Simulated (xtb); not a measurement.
# [CuN2H10O2]2+ (cis-[Cu(NH3)2(H2O)2]2+): GFN1-xTB

Aim: the vertical doublet–quartet gap of [CuN2H10O2]2+ (cis-[Cu(NH3)2(H2O)2]2+) at GFN1-xTB, from 2 runs. 

Program for the calculation: xtb 6.7.1.

1 further run of the same task is left out (set aside as unsound or not needed).

### Step 1. The molecule

[CuN2H10O2]2+: 15 atoms, total charge +2, spin state doublet. SMILES: `[NH3]->[Cu+2](<-[NH3])(<-[OH2])<-[OH2]`. The shape comes from GFN2-xTB, which is rough for such elements, and wasn't checked as a minimum. This is one conformer, not always the lowest.

Bond lengths: Cu1–N2 2.019 Å, Cu1–N6 2.019 Å, Cu1–O10 2.030 Å, Cu1–O13 2.030 Å, N2–H3 1.018 Å, N2–H4 1.017 Å, N2–H5 1.017 Å, N6–H7 1.016 Å, N6–H8 1.018 Å, N6–H9 1.017 Å, O10–H11 0.967 Å, O10–H12 0.967 Å, O13–H14 0.967 Å, O13–H15 0.967 Å. Some angles: N2–Cu1–N6 91.2°, N2–Cu1–O10 178.2°, N2–Cu1–O13 87.0°, N6–Cu1–O10 87.1°, N6–Cu1–O13 178.0°, O10–Cu1–O13 94.6°, Cu1–N2–H3 107.0°, Cu1–N2–H4 112.2°, Cu1–N2–H5 112.6°, Cu1–N6–H7 112.4°.

### Step 2. Energy and gradient at GFN1-xTB

Input file .CHRG:

```
2
```

Input file .UHF:

```
1
```

Input file geom.xyz:

```xyz
15
start
Cu    -0.10845    -0.10540    -0.00054
N      1.91032    -0.13106    -0.02654
H      2.19395    -1.10466    -0.11593
H      2.31096     0.23604     0.83257
H      2.29746     0.38443    -0.81257
N     -0.12482     1.91329    -0.00874
H      0.38069     2.30736     0.78018
H     -1.09792     2.20280     0.06285
H      0.25807     2.30152    -0.86674
O     -2.13627    -0.02072     0.00386
H     -2.62306    -0.33443     0.77772
H     -2.62137    -0.27269    -0.79338
O     -0.02864    -2.13342     0.03562
H     -0.35673    -2.64087    -0.71883
H     -0.25420    -2.60219     0.85046
```

Started as:

```
xtb geom.xyz --gfn1 --grad | tee geom.out
```

The program printed:

```text
* xtb version 6.7.1
[...]
[WARNING] Please study the warnings concerning your input carefully
-1- prog_main_parseArguments: The use of '--gfn1' is discouraged, please use '--gfn 1' next time
########################################################################
[...]
          :  # basis functions                  46          :
[...]
          :  # electrons                        41          :
[...]
          :  Hamiltonian                  GFN1-xTB          :
[...]
          :  net charge                          2          :
          :  unpaired electrons                  1          :
[...]
   *** convergence criteria satisfied after 8 iterations ***
[...]
         ::                     SUMMARY                     ::
         :::::::::::::::::::::::::::::::::::::::::::::::::::::
         :: total energy             -24.739479253458 Eh    ::
         :: gradient norm              0.025922875820 Eh/a0 ::
         :: HOMO-LUMO gap              5.127381355091 eV    ::
         ::.................................................::
         :: SCC energy               -24.912422369289 Eh    ::
         :: -> electrostatic           0.414040802257 Eh    ::
         :: repulsion energy           0.177688016760 Eh    ::
         :: dispersion energy         -0.004744900930 Eh    ::
         :: halogen bond corr.         0.000000000000 Eh    ::
         :: add. restraining           0.000000000000 Eh    ::
         :: total charge               2.000000000068 e     ::
         :::::::::::::::::::::::::::::::::::::::::::::::::::::
[...]
        21        1.0000           -0.7106827             -19.3387 (HOMO)
        22                         -0.5222549             -14.2113 (LUMO)
[...]
     #   Z sym  total        # sym  WBO       # sym  WBO       # sym  WBO
 ---------------------------------------------------------------------------
     1  29      1.925 --     6      0.535     2      0.535    10      0.382
                            13      0.381
     2   7      3.289 --     5      0.910     4      0.909     3      0.908
                             1      0.535
     3   1      0.930 --     2      0.908
     4   1      0.926 --     2      0.909
     5   1      0.927 --     2      0.910
     6   7      3.289 --     7      0.910     9      0.909     8      0.908
                             1      0.535
     7   1      0.927 --     6      0.910
     8   1      0.930 --     6      0.908
     9   1      0.926 --     6      0.909
    10   8      2.030 --    11      0.809    12      0.809     1      0.382
[...]
          | TOTAL ENERGY              -24.739479253458 Eh   |
          | GRADIENT NORM               0.025922875820 Eh/α |
          | HOMO-LUMO GAP               5.127381355091 eV   |
           -------------------------------------------------
[...]
```

Standard error:

```text
normal termination of xtb
```

Wall time 0.03 s (1 thread of Arm Neoverse V1, shared host).

### Step 3. The quartet

Input file in.coord:

```
$coord angs
    -0.1084500    -0.1054000    -0.0005400  Cu
     1.9103200    -0.1310600    -0.0265400  N
     2.1939500    -1.1046600    -0.1159300  H
     2.3109600     0.2360400     0.8325700  H
     2.2974600     0.3844300    -0.8125700  H
    -0.1248200     1.9132900    -0.0087400  N
     0.3806900     2.3073600     0.7801800  H
    -1.0979200     2.2028000     0.0628500  H
     0.2580700     2.3015200    -0.8667400  H
    -2.1362700    -0.0207200     0.0038600  O
    -2.6230600    -0.3344300     0.7777200  H
    -2.6213700    -0.2726900    -0.7933800  H
    -0.0286400    -2.1334200     0.0356200  O
    -0.3567300    -2.6408700    -0.7188300  H
    -0.2542000    -2.6021900     0.8504600  H
$end
```

Started as:

```
xtb in.coord --chrg 2 --uhf 3 --gfn 1 --grad -P 1 > xtb.out 2> xtb.err
```

The program printed:

```text
* xtb version 6.7.1
[...]
          :  # basis functions                  46          :
[...]
          :  # electrons                        41          :
[...]
          :  Hamiltonian                  GFN1-xTB          :
[...]
          :  net charge                          2          :
          :  unpaired electrons                  3          :
[...]
   *** convergence criteria satisfied after 14 iterations ***
[...]
         ::                     SUMMARY                     ::
         :::::::::::::::::::::::::::::::::::::::::::::::::::::
         :: total energy             -24.490033605706 Eh    ::
         :: gradient norm              0.027562282125 Eh/a0 ::
         :: HOMO-LUMO gap              0.039492136528 eV    ::
         ::.................................................::
         :: SCC energy               -24.662976721536 Eh    ::
         :: -> electrostatic           0.413114629264 Eh    ::
         :: repulsion energy           0.177688016760 Eh    ::
         :: dispersion energy         -0.004744900930 Eh    ::
         :: halogen bond corr.         0.000000000000 Eh    ::
         :: add. restraining           0.000000000000 Eh    ::
         :: total charge               2.000000000000 e     ::
         :::::::::::::::::::::::::::::::::::::::::::::::::::::
[...]
        22        0.6822           -0.5157381             -14.0339 (HOMO)
        23        0.3178           -0.5142868             -13.9945 (LUMO)
[...]
     #   Z sym  total        # sym  WBO       # sym  WBO       # sym  WBO
 ---------------------------------------------------------------------------
     1  29      2.237 --     6      0.556     2      0.556    10      0.414
                            13      0.414
     2   7      3.297 --     5      0.904     4      0.901     3      0.901
                             1      0.556
     3   1      0.931 --     2      0.901
     4   1      0.958 --     2      0.901
     5   1      0.954 --     2      0.904
     6   7      3.297 --     7      0.903     9      0.902     8      0.901
                             1      0.556
     7   1      0.955 --     6      0.903
     8   1      0.930 --     6      0.901
     9   1      0.958 --     6      0.902
    10   8      2.036 --    11      0.793    12      0.791     1      0.414
[...]
          | TOTAL ENERGY              -24.490033605706 Eh   |
          | GRADIENT NORM               0.027562282125 Eh/α |
          | HOMO-LUMO GAP               0.039492136528 eV   |
           -------------------------------------------------
[...]
```

Standard error:

```text
normal termination of xtb
```

Run time: 0.03 s. Hardware: 1 thread of Arm Neoverse V1, shared host.

### Step 4. What came out

Level: GFN1-xTB.

| quantity | value |
| --- | --- |
| doublet: total energy | -24.73948 Eh |
| doublet: HOMO energy (partly filled) | -19.34 eV |
| doublet: LUMO energy | -14.21 eV |
| doublet: dispersion energy | -12.46 kJ/mol |
| doublet: largest force on an atom | 0.401 eV/Å |
| quartet: total energy | -24.49003 Eh |
| quartet: HOMO energy (partly filled) | -14.03 eV |
| quartet: LUMO energy | -13.99 eV |
| quartet: dispersion energy | -12.46 kJ/mol |
| quartet: largest force on an atom | 0.612 eV/Å |
| vertical energy of the quartet above the doublet | 6.788 eV |

**Reading.** The method runs without spin polarisation, so open shells lack the exchange term that lowers high spin: such gaps come out too high and can have the wrong sign. The largest force (doublet) is 0.40 eV/Å: the shape isn't a stationary point for this species at this level. At this shape the quartet lies 6.79 eV (157 kcal/mol) above the doublet. Mulliken charges (doublet) run from -0.63 on O13 to +0.87 on Cu1.
